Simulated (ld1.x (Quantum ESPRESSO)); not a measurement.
# A PAW potential for Ta, from input to tests

Task: generate the file, and judge it by its errors in other configurations, its logarithmic derivatives, its ghosts and its cutoff.

The numbers are computed with ld1.x (Quantum ESPRESSO) 7.5 (PBE, scalar-relativistic, spin-unpolarised reference atom).

**1. Settings**

The settings as typed:

```json
{
 "element": "tantalum (Ta, Z = 73)",
 "type": "PAW",
 "frozen core": "[Kr] 4d10 4f14",
 "valence charge": "13",
 "reference configuration": "5s2 5p6 5d3 6s2 6p0",
 "partial waves": "5s (bound): rcut 1.45, rcutus 1.65 bohr; 6s (bound): rcut 1.45, rcutus 1.65 bohr; 5p (bound): rcut 2.10, rcutus 2.50 bohr; 6p (bound, empty): rcut 2.10, rcutus 2.50 bohr; 5d (bound): rcut 1.90, rcutus 2.40 bohr; 5d channel at 4.45 Ry: rcut 1.90, rcutus 2.40 bohr; 5f channel at 0.1 Ry: rcut 1.65, rcutus 2.10 bohr; 5f channel at 1.15 Ry: rcut 1.65, rcutus 2.10 bohr",
 "local potential": "all-electron potential smoothed inside 1.70 bohr (lloc = -1)",
 "core correction": "not asked for",
 "augmentation charge": "BG, radius 1.60 bohr"
}
```

**2. Generation**

File Ta.in:

```
 &input
   title='Ta', zed=73., rel=1, dft='PBE', iswitch=3,
   config='[Xe] 4f14 5d3 5f-2 6s2 6p0',
   nld=4, rlderiv=2.70, eminld=-7.0, emaxld=5.0, deld=0.02
 /
 &inputp
   pseudotype=3, lpaw=.true., tm=.true., lloc=-1, rcloc=1.70,
   nlcc=.false.,
   which_augfun='BG', rmatch_augfun=1.60,
   file_pseudopw='Ta.UPF', file_wfcaegen='ae.wfc', file_wfcncgen='nc.wfc', file_beta='beta', file_chi='chi', file_wfcusgen='us.wfc'
 /
8
5S  1  0   2.00   0.00  1.45  1.65  0.0
6S  2  0   2.00   0.00  1.45  1.65  0.0
5P  2  1   6.00   0.00  2.10  2.50  0.0
6P  3  1   0.00   0.00  2.10  2.50  0.0
5D  3  2   3.00   0.00  1.90  2.40  0.0
5D  3  2   0.00   4.45  1.90  2.40  0.0
5F  4  3  -2.00   0.10  1.65  2.10  0.0
5F  4  3  -2.00   1.15  1.65  2.10  0.0
 &test
   configts(1)='5s2 5p6 5d3 6s2 6p0'
 /
```

Command:

```sh
$ ld1.x < Ta.in > Ta.out
```

What the program wrote to Ta.out (without the banner and most projector matrices):

```text
     Program LD1 v.7.5
     --------------------------- All-electron run ----------------------------

     Ta
     scalar relativistic calculation

     atomic number is 73.00
     dft =PBE   lsd =0 sic =0 latt =0  beta=0.20 tr2=1.0E-14
     Exchange-correlation= PBE
                           (   1   4   3   4   0   0   0)
     mesh =1273 r(mesh) = 100.43799 a.u. xmin = -7.00 dx = 0.01250
     1 Ry =  13.60569312 eV, c = 137.03599908

     n l     nl                  e(Ry)          e(Ha)          e(eV)
     1 0     1S 1( 2.00)     -4951.7605     -2475.8802    -67372.1337
     2 0     2S 1( 2.00)      -850.7551      -425.3776    -11575.1131
     2 1     2P 1( 6.00)      -745.4767      -372.7383    -10142.7271
     3 0     3S 1( 2.00)      -194.8940       -97.4470     -2651.6676
     3 1     3P 1( 6.00)      -163.5864       -81.7932     -2225.7059
     4 0     4S 1( 2.00)       -39.7359       -19.8680      -540.6347
     4 1     4P 1( 6.00)       -29.4680       -14.7340      -400.9329
     3 2     3D 1(10.00)      -127.0809       -63.5405     -1729.0238
     5 0     5S 1( 2.00)        -5.3656        -2.6828       -73.0021
     5 1     5P 1( 6.00)        -2.8957        -1.4479       -39.3986
     4 2     4D 1(10.00)       -16.3309        -8.1655      -222.1936
     4 3     4F 1(14.00)        -1.8157        -0.9079       -24.7045
     5 2     5D 1( 3.00)        -0.2639        -0.1320        -3.5906
     6 0     6S 1( 2.00)        -0.4000        -0.2000        -5.4422
     6 1     6P 1( 0.00)        -0.1023        -0.0511        -1.3912

     final scf error:  1.8E-15 reached in  29 iterations

     Etot =  -31209.127620 Ry,  -15604.563810 Ha, -424621.813034 eV

     Ekin =   34296.311234 Ry,   17148.155617 Ha,  466625.085903 eV
     Encl =  -77083.937461 Ry,  -38541.968731 Ha,-1048780.397810 eV
     Eh   =   12208.679052 Ry,    6104.339526 Ha,  166107.540615 eV
     Exc  =    -630.180445 Ry,    -315.090222 Ha,   -8574.041741 eV

     normalization and overlap integrals

     s(1S/1S) =  1.000000  <r> =   0.0187  <r2> =    0.0005  r(max) =   0.0116
     s(2S/2S) =  1.000000  <r> =   0.0789  <r2> =    0.0074  r(max) =   0.0670
     s(2P/2P) =  1.000000  <r> =   0.0706  <r2> =    0.0061  r(max) =   0.0549
     s(3S/3S) =  1.000000  <r> =   0.2048  <r2> =    0.0479  r(max) =   0.1891
     s(3P/3P) =  1.000000  <r> =   0.2049  <r2> =    0.0487  r(max) =   0.1868
     s(4S/4S) =  1.000000  <r> =   0.4587  <r2> =    0.2376  r(max) =   0.4262
     s(4P/4P) =  1.000000  <r> =   0.4877  <r2> =    0.2706  r(max) =   0.4480
     s(3D/3D) =  1.000000  <r> =   0.1856  <r2> =    0.0404  r(max) =   0.1529
     s(5S/5S) =  1.000000  <r> =   1.1000  <r2> =    1.3609  r(max) =   0.9847
     s(5P/5P) =  1.000000  <r> =   1.2940  <r2> =    1.9028  r(max) =   1.1298
     s(4D/4D) =  1.000000  <r> =   0.5231  <r2> =    0.3173  r(max) =   0.4593
     s(4F/4F) =  1.000000  <r> =   0.6395  <r2> =    0.5210  r(max) =   0.4424
     s(5D/5D) =  1.000000  <r> =   2.2575  <r2> =    6.3202  r(max) =   1.5833
     s(6S/6S) =  1.000000  <r> =   3.2994  <r2> =   12.4368  r(max) =   2.7789
     s(6P/6P) =  1.000000  <r> =   4.9596  <r2> =   28.8401  r(max) =   3.8944

     ------------------------ End of All-electron run ------------------------

     --------------------- Generating PAW atomic setup --------------------

      Generating local potential from pseudized AE potential:
      Matching radius rcloc =   1.7000

      Local pseudo, rcloc= 1.707 Estimated cut-off energy=     8.63 Ry

      Computing core charge for PAW:

       r > 0.88 : true rho core
       r < 0.88 : rho core = a sin(br)/r    a=  32.74  b=   3.01

      Integrated core pseudo-charge :  13.46
      Wfc-us  5S rcutus= 1.665  Estimated cut-off energy=    19.63 Ry
      Wfc-us  6S rcutus= 1.665  Estimated cut-off energy=    38.84 Ry
      Wfc-us  5P rcutus= 2.483  Estimated cut-off energy=    14.33 Ry
      Wfc-us  6P rcutus= 2.483  Estimated cut-off energy=    26.87 Ry
      Wfc-us  5D rcutus= 2.422  Estimated cut-off energy=    19.59 Ry
      Wfc-us  5D rcutus= 2.422  Estimated cut-off energy=    19.40 Ry
      Wfc-us  5F rcutus= 2.085  Estimated cut-off energy=    32.20 Ry
      Wfc-us  5F rcutus= 2.085  Estimated cut-off energy=    33.17 Ry

     Required augmentation: BG   radius:    1.600000
     Message from routine us2paw:
     WARNING: using Bloechl style augmentation functions is not a good idea, as analytical overlap are not implemented in pwscf: use BESSEL or GAUSS instead.
     Message from routine us2paw:
     WARNING: using Bloechl style augmentation functions is not a good idea, as analytical overlap are not implemented in pwscf: use BESSEL or GAUSS instead.
     Message from routine us2paw:
     WARNING: using Bloechl style augmentation functions is not a good idea, as analytical overlap are not implemented in pwscf: use BESSEL or GAUSS instead.
     Message from routine us2paw:
     WARNING: using Bloechl style augmentation functions is not a good idea, as analytical overlap are not implemented in pwscf: use BESSEL or GAUSS instead.
     [... 1 repeated line left out ...]
     WARNING: using Bloechl style augmentation functions is not a good idea, as analytical overlap are not implemented in pwscf: use BESSEL or GAUSS instead.
     [... 1 repeated line left out ...]
     WARNING: using Bloechl style augmentation functions is not a good idea, as analytical overlap are not implemented in pwscf: use BESSEL or GAUSS instead.
     [... 1 repeated line left out ...]
     WARNING: using Bloechl style augmentation functions is not a good idea, as analytical overlap are not implemented in pwscf: use BESSEL or GAUSS instead.
     [... 1 repeated line left out ...]
     WARNING: using Bloechl style augmentation functions is not a good idea, as analytical overlap are not implemented in pwscf: use BESSEL or GAUSS instead.
     [... 1 repeated line left out ...]
     WARNING: using Bloechl style augmentation functions is not a good idea, as analytical overlap are not implemented in pwscf: use BESSEL or GAUSS instead.
     [... 1 repeated line left out ...]
     WARNING: using Bloechl style augmentation functions is not a good idea, as analytical overlap are not implemented in pwscf: use BESSEL or GAUSS instead.
     [... 1 repeated line left out ...]
     WARNING: using Bloechl style augmentation functions is not a good idea, as analytical overlap are not implemented in pwscf: use BESSEL or GAUSS instead.
     [... 1 repeated line left out ...]
     WARNING: using Bloechl style augmentation functions is not a good idea, as analytical overlap are not implemented in pwscf: use BESSEL or GAUSS instead.
     [... 1 repeated line left out ...]
     WARNING: using Bloechl style augmentation functions is not a good idea, as analytical overlap are not implemented in pwscf: use BESSEL or GAUSS instead.
     [... 1 repeated line left out ...]
     WARNING: using Bloechl style augmentation functions is not a good idea, as analytical overlap are not implemented in pwscf: use BESSEL or GAUSS instead.
     [... 1 repeated line left out ...]
     WARNING: using Bloechl style augmentation functions is not a good idea, as analytical overlap are not implemented in pwscf: use BESSEL or GAUSS instead.
     [... 1 repeated line left out ...]
     WARNING: using Bloechl style augmentation functions is not a good idea, as analytical overlap are not implemented in pwscf: use BESSEL or GAUSS instead.
     [... 1 repeated line left out ...]
     WARNING: using Bloechl style augmentation functions is not a good idea, as analytical overlap are not implemented in pwscf: use BESSEL or GAUSS instead.
     [... 1 repeated line left out ...]
     WARNING: using Bloechl style augmentation functions is not a good idea, as analytical overlap are not implemented in pwscf: use BESSEL or GAUSS instead.
     [... 1 repeated line left out ...]
     WARNING: using Bloechl style augmentation functions is not a good idea, as analytical overlap are not implemented in pwscf: use BESSEL or GAUSS instead.
     [... 1 repeated line left out ...]
     WARNING: using Bloechl style augmentation functions is not a good idea, as analytical overlap are not implemented in pwscf: use BESSEL or GAUSS instead.
     [... 1 repeated line left out ...]
     WARNING: using Bloechl style augmentation functions is not a good idea, as analytical overlap are not implemented in pwscf: use BESSEL or GAUSS instead.
     [... 1 repeated line left out ...]
     WARNING: using Bloechl style augmentation functions is not a good idea, as analytical overlap are not implemented in pwscf: use BESSEL or GAUSS instead.
     [... 1 repeated line left out ...]
     WARNING: using Bloechl style augmentation functions is not a good idea, as analytical overlap are not implemented in pwscf: use BESSEL or GAUSS instead.
     [... 1 repeated line left out ...]
     WARNING: using Bloechl style augmentation functions is not a good idea, as analytical overlap are not implemented in pwscf: use BESSEL or GAUSS instead.
     [... 1 repeated line left out ...]
     WARNING: using Bloechl style augmentation functions is not a good idea, as analytical overlap are not implemented in pwscf: use BESSEL or GAUSS instead.
     [... 1 repeated line left out ...]
     WARNING: using Bloechl style augmentation functions is not a good idea, as analytical overlap are not implemented in pwscf: use BESSEL or GAUSS instead.
     [... 1 repeated line left out ...]
     WARNING: using Bloechl style augmentation functions is not a good idea, as analytical overlap are not implemented in pwscf: use BESSEL or GAUSS instead.
     [... 1 repeated line left out ...]
     WARNING: using Bloechl style augmentation functions is not a good idea, as analytical overlap are not implemented in pwscf: use BESSEL or GAUSS instead.
     [... 1 repeated line left out ...]
     WARNING: using Bloechl style augmentation functions is not a good idea, as analytical overlap are not implemented in pwscf: use BESSEL or GAUSS instead.
     [... 1 repeated line left out ...]
     WARNING: using Bloechl style augmentation functions is not a good idea, as analytical overlap are not implemented in pwscf: use BESSEL or GAUSS instead.
     Gaussians generated with zeta:    13.197327

     Estimated PAW energy = -726.420047 Ryd

     The PAW screened D coefficients
     9.76280     3.82548     0.00000     0.00000     0.00000     0.00000
     0.00000     0.00000
     3.82548     1.42132     0.00000     0.00000     0.00000     0.00000
     0.00000     0.00000
     0.00000     0.00000    -1.29845     1.20315     0.00000     0.00000
     0.00000     0.00000
     0.00000     0.00000     1.20315     1.00367     0.00000     0.00000
     0.00000     0.00000
     0.00000     0.00000     0.00000     0.00000    -0.02545     0.08396
     0.00000     0.00000
     0.00000     0.00000     0.00000     0.00000     0.08396     0.64148
     0.00000     0.00000
     0.00000     0.00000     0.00000     0.00000     0.00000     0.00000
     0.09517     0.10471
     0.00000     0.00000     0.00000     0.00000     0.00000     0.00000
     0.10471     0.10587

     The PAW descreened D coefficients (US)
    -3.79551    -2.03329     0.00000     0.00000     0.00000     0.00000
     0.00000     0.00000
    -2.03329    -1.07208     0.00000     0.00000     0.00000     0.00000
     0.00000     0.00000
     0.00000     0.00000    12.09113    -3.70432     0.00000     0.00000
     0.00000     0.00000
     0.00000     0.00000    -3.70432    -6.14074     0.00000     0.00000
     0.00000     0.00000
     0.00000     0.00000     0.00000     0.00000     3.39758     4.66758
     0.00000     0.00000
     0.00000     0.00000     0.00000     0.00000     4.66758     3.62515
     0.00000     0.00000
     0.00000     0.00000     0.00000     0.00000     0.00000     0.00000
     1.07985     0.79103
     0.00000     0.00000     0.00000     0.00000     0.00000     0.00000
     0.79103     0.58505

     ------------------- End of pseudopotential generation -------------------

     [... the all-electron block is printed once more ...]


     Computing logarithmic derivative in   2.69342
     Computing logarithmic derivative in   2.69342
     Computing the partial wave expansion
     R is outside the sphere for l=    0 j= 0.00
     R is outside the sphere for l=    0 j= 0.00
     R is outside the sphere for l=    1 j= 0.00
     R is outside the sphere for l=    1 j= 0.00
     R is outside the sphere for l=    2 j= 0.00
     R is outside the sphere for l=    2 j= 0.00
     R is outside the sphere for l=    3 j= 0.00
     R is outside the sphere for l=    3 j= 0.00

     ---------------------- Testing the pseudopotential ----------------------

     Ta
     scalar relativistic calculation

     atomic number is 73.00   valence charge is 13.00
     dft = SLA  PW   PBX  PBC   lsd =0 sic =0 latt =0  beta=0.20 tr2=1.0E-14
     mesh =1273 r(mesh) = 100.43799 xmin = -7.00 dx = 0.01250

     n l     nl             e AE (Ry)        e PS (Ry)    De AE-PS (Ry)
     1 0     5S   1( 2.00)       -5.36556       -5.36548       -0.00007
     2 1     5P   1( 6.00)       -2.89574       -2.89561       -0.00013
     3 2     5D   1( 3.00)       -0.26390       -0.26388       -0.00002
     2 0     6S   1( 2.00)       -0.40000       -0.39996       -0.00003
     3 1     6P   1( 0.00)       -0.10225       -0.10226        0.00001

     eps = 4.3E-15  iter = 19

     Etot =  -31209.127620 Ry,  -15604.563810 Ha, -424621.813034 eV
     Etotps =  -726.419654 Ry,    -363.209827 Ha,   -9883.442896 eV

     Ekin =     226.243642 Ry,     113.121821 Ha,    3078.201564 eV
     Encl =    -412.620080 Ry,    -206.310040 Ha,   -5613.982181 eV
     Ehrt =      90.137293 Ry,      45.068647 Ha,    1226.380351 eV
     Ecxc =    -630.180510 Ry,    -315.090255 Ha,   -8574.042630 eV

     ---------------------- End of pseudopotential test ----------------------
```

Run time: 3.2 s. Hardware: 1 thread of Neoverse-V1, shared host. (Generation and the later configuration tests together.)

Partial waves on a coarse radial grid (AE all-electron, PS pseudo):

| r (bohr) | 6p AE | 6p PS | 5d AE | 5d PS |
| --- | --- | --- | --- | --- |
| 0.125 | 0.0680 | 0.0272 | 0.1949 | 0.0011 |
| 0.250 | -0.0227 | 0.1043 | -0.0984 | 0.0087 |
| 0.375 | -0.1143 | 0.2183 | -0.2962 | 0.0283 |
| 0.500 | -0.0602 | 0.3505 | -0.2296 | 0.0636 |
| 0.625 | 0.0444 | 0.4792 | -0.0404 | 0.1158 |
| 0.750 | 0.1327 | 0.5838 | 0.1660 | 0.1836 |
| 0.875 | 0.1833 | 0.6480 | 0.3445 | 0.2632 |
| 1.000 | 0.1969 | 0.6625 | 0.4825 | 0.3491 |
| 1.125 | 0.1814 | 0.6259 | 0.5809 | 0.4347 |
| 1.250 | 0.1459 | 0.5445 | 0.6455 | 0.5134 |
| 1.375 | 0.0979 | 0.4300 | 0.6831 | 0.5795 |
| 1.500 | 0.0433 | 0.2980 | 0.7003 | 0.6290 |
| 1.625 | -0.0136 | 0.1635 | 0.7023 | 0.6600 |
| 1.750 | -0.0701 | 0.0394 | 0.6936 | 0.6729 |
| 1.875 | -0.1242 | -0.0660 | 0.6773 | 0.6699 |
| 2.000 | -0.1750 | -0.1499 | 0.6561 | 0.6549 |
| 2.125 | -0.2217 | -0.2140 | 0.6317 | 0.6322 |
| 2.250 | -0.2643 | -0.2630 | 0.6055 | 0.6058 |
| 2.375 | -0.3025 | -0.3024 | 0.5783 | 0.5784 |
| 2.500 | -0.3364 | -0.3364 | 0.5509 | 0.5509 |
| 2.625 | -0.3663 | -0.3663 | 0.5236 | 0.5236 |
| 2.750 | -0.3922 | -0.3922 | 0.4968 | 0.4968 |
| 2.875 | -0.4144 | -0.4144 | 0.4706 | 0.4706 |
| 3.000 | -0.4331 | -0.4331 | 0.4451 | 0.4451 |
| 3.125 | -0.4485 | -0.4485 | 0.4205 | 0.4205 |
| 3.250 | -0.4609 | -0.4609 | 0.3969 | 0.3969 |

(Continued in part 2 of 2.)
